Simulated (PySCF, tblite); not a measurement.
# C₄H₁₃BrSi₂: geometry, infrared bands and NMR shifts

What infrared bands and NMR shifts should C₄H₁₃BrSi₂ (`CC(C)[C@H](Br)[SiH2][SiH3]`) show?

Programs: tblite 0.8.0 and PySCF 2.14.0, with density-fitted response routines of our own. Each step states its level of theory. These are calculated values for one molecule in the gas phase, unless marked as measured. Atoms are numbered from 0 throughout.

## (1) Starting geometry

20 atoms, charge 0, multiplicity 1; geometry from: force field or distance geometry start.

Bonds of the start (Å): C0–C1 1.52, C1–C2 1.54, C1–C3 1.55, C3–Br4 1.98, C3–Si5 1.86, Si5–Si6 2.31, C0–H7 1.09, C0–H8 1.10, C0–H9 1.09, C1–H10 1.10, C2–H11 1.09, C2–H12 1.11, C2–H13 1.09, C3–H14 1.11, Si5–H15 1.48, Si5–H16 1.49, Si6–H17 1.48, Si6–H18 1.48, Si6–H19 1.50.

## (2) Relaxing the molecule with GFN2-xTB

What the job is given:

```
{"job": {"kind": "relax", "xc": "GFN2-xTB", "basis": "xTB"}, "charge": 0, "multiplicity": 1}
C     -1.812100     1.020800    -1.161500
C     -1.427300     0.427400     0.184400
C     -1.981300    -1.002000     0.313700
C      0.093700     0.458000     0.497700
Br     0.619000     2.322300     0.896100
Si     1.317300    -0.249100    -0.707400
Si     3.366400    -0.551700     0.313200
H     -1.439400     0.432900    -1.994800
H     -2.907400     1.055800    -1.250600
H     -1.458200     2.046600    -1.271200
H     -1.936900     1.014900     0.963500
H     -1.604500    -1.662600    -0.468300
H     -3.087100    -0.982700     0.227100
H     -1.744200    -1.437900     1.281400
H      0.243100    -0.028600     1.478800
H      0.833900    -1.572800    -1.169000
H      1.444100     0.617900    -1.910700
H      3.952300     0.736000     0.745700
H      4.318000    -1.219200    -0.604300
H      3.205500    -1.415200     1.524700
```

Started as:

```
OMP_NUM_THREADS=1 python probes_run.py task.json out
```

The driver reads the jobs from task.json and runs them one after another.

The log of the run:

```text
step      E/eV     max force
  0    -618.32451    1.732
  1    -618.39767    0.550
  2    -618.41477    0.232
  3    -618.42286    0.264
  4    -618.42963    0.208
  5    -618.43697    0.229
  6    -618.44391    0.232
  7    -618.45000    0.279
  8    -618.45450    0.226
  9    -618.45728    0.141
 10    -618.45899    0.119
 11    -618.46065    0.119
 12    -618.46251    0.144
 13    -618.46425    0.106
 14    -618.46551    0.086
 15    -618.46638    0.063
 16    -618.46708    0.074
 17    -618.46775    0.066
 18    -618.46840    0.049
 19    -618.46905    0.069
 20    -618.46968    0.074
 21    -618.47026    0.057
 22    -618.47075    0.053
 23    -618.47114    0.048
 24    -618.47144    0.039
 25    -618.47165    0.039
 26    -618.47180    0.032
 27    -618.47194    0.035
 28    -618.47207    0.033
 29    -618.47219    0.026
 30    -618.47229    0.023
 31    -618.47237    0.029
 32    -618.47244    0.026
 33    -618.47249    0.023
 34    -618.47255    0.016
 35    -618.47260    0.020
 36    -618.47265    0.024
 37    -618.47269    0.015
 38    -618.47272    0.012
 39    -618.47275    0.014
 40    -618.47279    0.017
 41    -618.47282    0.015
 42    -618.47285    0.012
 43    -618.47287    0.013
 44    -618.47290    0.016
 45    -618.47293    0.017
 46    -618.47296    0.016
 47    -618.47298    0.014
 48    -618.47301    0.016
 49    -618.47305    0.022
 50    -618.47311    0.027
 51    -618.47317    0.026
 52    -618.47322    0.014
 53    -618.47325    0.015
 54    -618.47329    0.020
 55    -618.47333    0.022
 56    -618.47338    0.019
 57    -618.47343    0.018
 58    -618.47347    0.022
 59    -618.47352    0.022
 60    -618.47356    0.018
 61    -618.47360    0.010
 62    -618.47362    0.011
 63    -618.47364    0.014
 64    -618.47366    0.013
 65    -618.47368    0.009
```

Relaxation path: (not every step is listed)

| step | energy from step 0 (eV) | largest force (eV/Å) |
| --- | --- | --- |
| 0 | 0.0000 | 1.7315 |
| 1 | -0.0732 | 0.5501 |
| 2 | -0.0903 | 0.2319 |
| 3 | -0.0983 | 0.2642 |
| 4 | -0.1051 | 0.2077 |
| 5 | -0.1125 | 0.2290 |
| 6 | -0.1194 | 0.2324 |
| 7 | -0.1255 | 0.2795 |
| 8 | -0.1300 | 0.2255 |
| 13 | -0.1397 | 0.1062 |
| 18 | -0.1439 | 0.0490 |
| 23 | -0.1466 | 0.0483 |
| 28 | -0.1476 | 0.0333 |
| 33 | -0.1480 | 0.0233 |
| 38 | -0.1482 | 0.0124 |
| 43 | -0.1484 | 0.0126 |
| 48 | -0.1485 | 0.0164 |
| 53 | -0.1487 | 0.0153 |
| 58 | -0.1490 | 0.0225 |
| 60 | -0.1490 | 0.0179 |
| 61 | -0.1491 | 0.0103 |
| 62 | -0.1491 | 0.0109 |
| 63 | -0.1491 | 0.0145 |
| 64 | -0.1491 | 0.0130 |
| 65 | -0.1492 | 0.0090 |

Close pairs (by a distance rule), those that changed most:

| bond | before (Å) | after (Å) | change (Å) |
| --- | --- | --- | --- |
| C3–Si5 | 1.857 | 1.925 | +0.067 |
| C1–C3 | 1.553 | 1.524 | -0.029 |
| Si6–H19 | 1.496 | 1.468 | -0.029 |
| C2–H12 | 1.109 | 1.088 | -0.022 |
| Si5–H16 | 1.489 | 1.467 | -0.021 |
| Si6–H18 | 1.481 | 1.463 | -0.018 |
| Si6–H17 | 1.479 | 1.462 | -0.017 |
| C3–H14 | 1.105 | 1.093 | -0.012 |

The final coordinates are the input of the step that follows.

## (3) Infrared spectrum with GFN2-xTB

What the job is given:

```
{"job": {"kind": "ir", "xc": "GFN2-xTB", "basis": "xTB"}, "charge": 0, "multiplicity": 1}
C     -1.746039     1.000934    -1.159270
C     -1.447345     0.422345     0.218703
C     -1.983520    -1.003818     0.332609
C      0.042062     0.430333     0.540220
Br     0.642795     2.290426     0.860852
Si     1.294615    -0.266171    -0.744274
Si     3.341328    -0.533734     0.301659
H     -1.312342     0.375346    -1.936969
H     -2.820655     1.053871    -1.319570
H     -1.338891     2.005757    -1.250924
H     -1.964575     1.037209     0.968041
H     -1.522664    -1.647626    -0.412312
H     -3.059315    -1.008641     0.172731
H     -1.782181    -1.416730     1.319438
H      0.192845    -0.050235     1.510074
H      0.720935    -1.518986    -1.263550
H      1.294712     0.684398    -1.862131
H      3.951811     0.729092     0.714587
H      4.270678    -1.207123    -0.606121
H      3.220597    -1.365967     1.504687
```

The log of the run:

```text
mode    cm-1     km/mol
  1      11.1      0.09
  2      49.0      0.37
  3      74.6      0.03
  4      89.1      1.17
  5     160.9      1.68
  6     175.2      6.24
  7     196.7      0.35
  8     217.7      0.61
  9     249.6      0.91
 10     290.6      2.28
 11     379.4     45.83
 12     400.4     10.83
 13     444.3     43.17
 14     463.8      2.95
 15     474.3      1.06
 16     505.2      0.41
 17     564.0      0.59
 18     666.1     62.15
 19     688.4    396.75
 20     709.9    296.69
 21     779.8    346.74
 22     800.4    141.67
 23     810.4    152.77
 24     813.2     61.65
 25     887.7      3.04
 26     950.0      2.99
 27     986.1      1.56
 28     995.8      8.99
 29    1085.7      3.72
 30    1143.8      7.55
 31    1169.2     10.64
 32    1202.5     12.91
 33    1251.5     13.72
 34    1321.5      1.59
 35    1341.0      5.14
 36    1408.7     10.20
 37    1422.9     15.40
 38    1490.4      1.59
 39    1497.0      2.84
 40    1502.4      3.97
 41    1505.7      5.18
 42    2174.6    303.91
 43    2212.1     53.37
 44    2231.6    392.44
 45    2255.9    333.10
 46    2269.7    289.70
 47    2898.7     35.98
 48    2932.5     26.28
 49    3022.7     25.60
 50    3026.2     26.61
 51    3030.8     26.96
 52    3035.3     44.61
 53    3038.3     25.92
 54    3043.7     30.15
```

The strongest bands and the atoms that carry them (share of the mass-weighted mode):

| cm⁻¹ | km/mol | atoms |
| --- | --- | --- |
| 688 | 396.8 | H16 37 %, C3 25 %, Si5 15 % |
| 710 | 296.7 | C3 44 %, H15 15 %, H16 13 % |
| 780 | 346.7 | H16 24 %, H15 21 %, H17 19 %, H19 15 % |
| 810 | 152.8 | H17 50 %, H19 31 %, H18 15 % |
| 2175 | 303.9 | H15 94 % |
| 2232 | 392.4 | H16 72 %, H19 23 % |
| 2256 | 333.1 | H18 97 % |
| 2270 | 289.7 | H17 96 % |

## (4) Nuclear shieldings: PBE0/pcSseg-1

The job, as its differences from that of step 3:

```diff
@@ -1,2 +1,2 @@
-{"job": {"kind": "ir", "xc": "GFN2-xTB", "basis": "xTB"}, "charge": 0, "multiplicity": 1}
+{"job": {"kind": "nmr", "xc": "PBE0", "basis": "pcSseg-1"}, "charge": 0, "multiplicity": 1}
 C     -1.746039     1.000934    -1.159270
```

Level: GIAO PBE0/pcSseg-1 NMR shielding, non-relativistic, gas phase.

The log of the run:

```text
coarse grid: 73016 points
cycle   1  E = -3312.2887302326  dE = -9.248e-01  |g| = 7.543e-01  |ddm| = 3.928e+00
cycle   2  E = -3312.2909448284  dE = -2.215e-03  |g| = 4.830e-01  |ddm| = 6.558e-01
cycle   3  E = -3312.3242648906  dE = -3.332e-02  |g| = 1.429e-01  |ddm| = 4.599e-01
cycle   4  E = -3312.3290995242  dE = -4.835e-03  |g| = 3.217e-02  |ddm| = 1.715e-01
cycle   5  E = -3312.3293367014  dE = -2.372e-04  |g| = 1.237e-02  |ddm| = 4.604e-02
cycle   6  E = -3312.3293744679  dE = -3.777e-05  |g| = 1.851e-03  |ddm| = 1.257e-02
cycle   7  E = -3312.3293751449  dE = -6.770e-07  |g| = 6.952e-04  |ddm| = 2.329e-03
final grid: 151600 points
cycle   8  E = -3312.3293550521  dE = -2.025e-08  |g| = 8.855e-04  |ddm| = 2.817e-03
cycle   9  E = -3312.3293548501  dE =  2.020e-07  |g| = 1.264e-03  |ddm| = 1.825e-03
cycle  10  E = -3312.3293552392  dE = -3.891e-07  |g| = 1.418e-04  |ddm| = 1.173e-03
cycle  11  E = -3312.3293552442  dE = -5.035e-09  |g| = 1.182e-05  |ddm| = 1.458e-04
cycle  12  E = -3312.3293552443  dE = -3.729e-11  |g| = 4.616e-06  |ddm| = 1.939e-05
converged SCF energy = -3312.3293552443

GIAO shielding tensors (ppm)
atom      isotropic    diamagn.    paramagn.     s11        s22        s33       span
  0 C      166.853     248.298     -81.445    155.755    159.853    184.950     29.195
  1 C      146.727     245.205     -98.479    127.754    148.602    163.824     36.069
  2 C      163.264     248.072     -84.808    145.440    156.616    187.737     42.298
  3 C      132.969     252.125    -119.156     93.927    140.698    164.281     70.354
  4 Br    2189.739    3124.858    -935.120   1660.886   1956.347   2951.983   1291.097
  5 Si     424.692     880.856    -456.164    394.335    414.598    465.143     70.808
  6 Si     464.949     879.723    -414.775    453.391    463.343    478.112     24.721
  7 H       30.952      30.978      -0.026     26.620     30.528     35.706      9.086
  8 H       30.711      29.568       1.143     26.160     27.647     38.327     12.168
  9 H       29.778      30.723      -0.944     23.814     31.282     34.239     10.425
 10 H       29.383      32.248      -2.865     24.484     29.347     34.320      9.836
 11 H       30.716      31.274      -0.558     26.249     30.441     35.457      9.209
 12 H       30.451      29.585       0.866     25.678     27.592     38.083     12.405
 13 H       30.705      30.830      -0.125     26.061     28.511     37.543     11.482
 14 H       28.276      33.898      -5.622     23.243     28.402     33.182      9.939
 15 H       27.315      30.369      -3.055     22.189     26.957     32.798     10.609
 16 H       27.649      30.149      -2.500     24.028     27.120     31.798      7.770
 17 H       27.977      28.632      -0.655     23.594     27.632     32.706      9.112
 18 H       28.276      28.082       0.194     24.567     25.436     34.825     10.257
 19 H       28.263      28.954      -0.692     24.564     26.458     33.766      9.203
```

Run time: 93 s. Hardware: 1 thread of Arm Neoverse N1, shared host; peak memory 0.94 GiB.

Shifts follow as δ = σ(reference) − σ, with reference shieldings (ppm) from runs at the same level and on the same kind of geometry: 1H TMS 31.72, 13C TMS 186.9, 29Si TMS 349.2, 79Br HBr 2622. The references are single molecules in the gas phase. Atoms listed in one row are averaged.

| atoms | environment | σ (ppm) | δ (ppm) | δ scaled to CDCl3 |
| --- | --- | --- | --- | --- |
| C3 | sp3 CH bonded to Br and Si | 133.0 | 54.0 | 35.9 |
| C1 | sp3 CH | 146.7 | 40.2 | 37.3 |
| C2 | methyl carbon | 163.3 | 23.7 | 21.2 |
| C0 | methyl carbon | 166.9 | 20.1 | 17.7 |
| H15 | hydrogen on a silicon bonded to C, Si | 27.31 | 4.40 | – |
| H16 | hydrogen on a silicon bonded to C, Si | 27.65 | 4.07 | – |
| H17, H18, H19 | hydrogen on a silicon bonded to Si | 28.17 | 3.54 | – |
| H14 | hydrogen on an sp3 CH bonded to Br and Si | 28.28 | 3.44 | 3.35 |
| H10 | hydrogen on an sp3 CH | 29.38 | 2.33 | 2.31 |
| H7, H8, H9 | hydrogen on a methyl carbon | 30.48 | 1.24 | 1.27 |
| H11, H12, H13 | hydrogen on a methyl carbon | 30.62 | 1.09 | 1.14 |
| Br4 | bromine bonded to C | 2190 | 432 | – |
| Si5 | silicon bonded to C, Si, 2 H | 424.7 | -75.5 | – |
| Si6 | silicon bonded to Si, 3 H | 464.9 | -115.8 | – |

The scaled column applies a straight-line fit of computed shieldings to shifts measured in CDCl3, with any fitted terms for Cl, Br or S neighbours (root-mean-square error 0.16 ppm for H, 1.9 ppm for C).

Charges from the same density, by scheme (e):

| atoms | Mulliken | IAO | Hirshfeld | ESP fit |
| --- | --- | --- | --- | --- |
| C0 | -0.22 | -0.42 | -0.12 | -0.56 |
| C1 | -0.31 | -0.09 | -0.03 | 0.61 |
| C2 | -0.21 | -0.42 | -0.11 | -0.50 |
| C3 | -0.46 | -0.38 | -0.08 | -0.83 |
| Br4 | -0.15 | -0.09 | -0.03 | -0.05 |
| Si5 | 0.34 | 0.44 | 0.23 | 0.36 |
| Si6 | 0.21 | 0.30 | 0.21 | 0.16 |

Mayer bond orders: C0–C1 1.03, C1–C2 1.03, C1–C3 0.97, C3–Br4 1.00, C3–Si5 0.80, Si5–Si6 0.93.

## (5) Results

```
                                                              quantity                                         value
                             strongest single infrared mode (GFN2-xTB)                          688 cm⁻¹, 397 km/mol
                                          zero-point energy (GFN2-xTB)                                 94.8 kcal/mol
                                13C shifts against TMS (PBE0/pcSseg-1)                    54.0, 40.2, 23.7, 20.1 ppm
1H shifts against TMS (PBE0/pcSseg-1, means over atoms taken as alike)  4.40, 4.07, 3.54, 3.44, 2.33, 1.24, 1.09 ppm
                               79Br shifts against HBr (PBE0/pcSseg-1)                                       432 ppm
                               29Si shifts against TMS (PBE0/pcSseg-1)                             -75.5, -115.8 ppm
```

**Reading.** Relaxing lowered the energy by 0.149 eV in 65 steps; the close pair that moved most is C3–Si5, from 1.857 to 1.925 Å. All 54 modes are real, so the xTB geometry is a minimum. The strongest single mode, at 688 cm⁻¹, is carried by H16, C3, Si5. Unscaled tight-binding wavenumbers are off by several per cent, some by more. Its intensities can rank the bands wrongly. C3 stands next to heavy halogen, whose spin-orbit shielding this run leaves out, so the computed shift lies too far downfield, most of all for carbon beside Br or I. At PBE0/pcSseg-1: The largest span, 1291 ppm, is at Br4, where the paramagnetic term is -935 ppm. Spin-orbit coupling is left out, which matters for shieldings and couplings at and beside the heavy atoms.
